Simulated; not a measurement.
# CHGaN+ (triplet): inputs that go wrong

2 inputs are run for CHGaN+ (triplet) as typed; the log has to tell whether the result can be used and what must change.

Computed with an electronic-structure code, Gaussian basis. Level: the settings change from run to run.

23 further runs of the same task are left out: 1 for a known fault of the program, 12 that didn't finish, 10 set aside as unsound or not needed.

### Step 1. What is computed

The geometry is a PBE0/def2-TZVP stationary point (not a proven minimum) of the parent state, kept for this charge and spin. No spin-orbit coupling is included. The filled d shell of Ga may be among the frozen orbitals whatever the setting's name suggests; the logs give the count.

4 atoms, charge 1, spin multiplicity 3.

Atoms are counted from 1 here; the program's logs count them from 0.

Bond lengths: Ga1–C2 2.065 Å, C2–N3 1.207 Å, N3–H4 1.022 Å. Angles: Ga1–C2–N3 171.0°, C2–N3–H4 124.7°.

### Step 2. Input 1

Contents of in.yaml:

```yaml
crystal:
  periodic: [false, false, false]
  atoms:
    - {symbol: Ga, position_ang: [0.000000, -0.132008, 2.319795]}
    - {symbol: C, position_ang: [-0.000016, -0.095480, 0.254663]}
    - {symbol: N, position_ang: [0.000004, -0.262209, -0.940907]}
    - {symbol: H, position_ang: [0.000012, 0.489697, -1.633551]}
basis:
  gaussian: {orbitals: "6-31G*"}
total_charge: 1
magnetization: {spin_polarized: false, initial_magnetization: 2}
correlation: {method: fic_mrcisd_q, electrons: valence}
accuracy: high
```

Run with:

```bash
$ dft run in.yaml --threads 1 --pin off --events-out ev --progress --plain --max-ram 2393MiB
```

Log:

```text
Error: this correlation method needs an active space: name one as the reference
```

It took 0.07 s on 1 thread of AMD EPYC, shared host.

**Diagnosis.** The run was refused. This method needs an active space and has none. To mend it, add an active_space block.

### Step 3. Input 2

Contents of in.yaml:

```yaml
crystal:
  periodic: [false, false, false]
  atoms:
    - {symbol: Ga, position_ang: [0.000000, -0.132008, 2.319795]}
    - {symbol: C, position_ang: [-0.000016, -0.095480, 0.254663]}
    - {symbol: N, position_ang: [0.000004, -0.262209, -0.940907]}
    - {symbol: H, position_ang: [0.000012, 0.489697, -1.633551]}
basis:
  gaussian: {orbitals: cc-pVDZ}
total_charge: 1
magnetization: {spin_polarized: false, initial_magnetization: 3}
hamiltonian: {xc: {name: r2SCAN}}
correlation: {method: ccsd_t, electrons: outside_noble_gas}
```

Launched as before.

Log:

```text
Error: a molecule whose nuclei and cores have a total charge of 45 cannot have a net charge of 1 together with 3 unpaired electrons
```

It took 0.06 s on 1 thread of AMD EPYC, shared host.

What is wrong: The run was refused. The number of unpaired electrons doesn't fit the electron count. Cure: make charge and initial_magnetization agree.

### Step 4. How the runs ended

```
input                  level    ended                                                            cause    time
    1  'fic_mrcisd_q'/6-31G*  refused                   this method needs an active space and has none  0.07 s
    2        CCSD(T)/cc-pVDZ  refused  the number of unpaired electrons doesn't fit the electron count  0.06 s
```

2 refused.
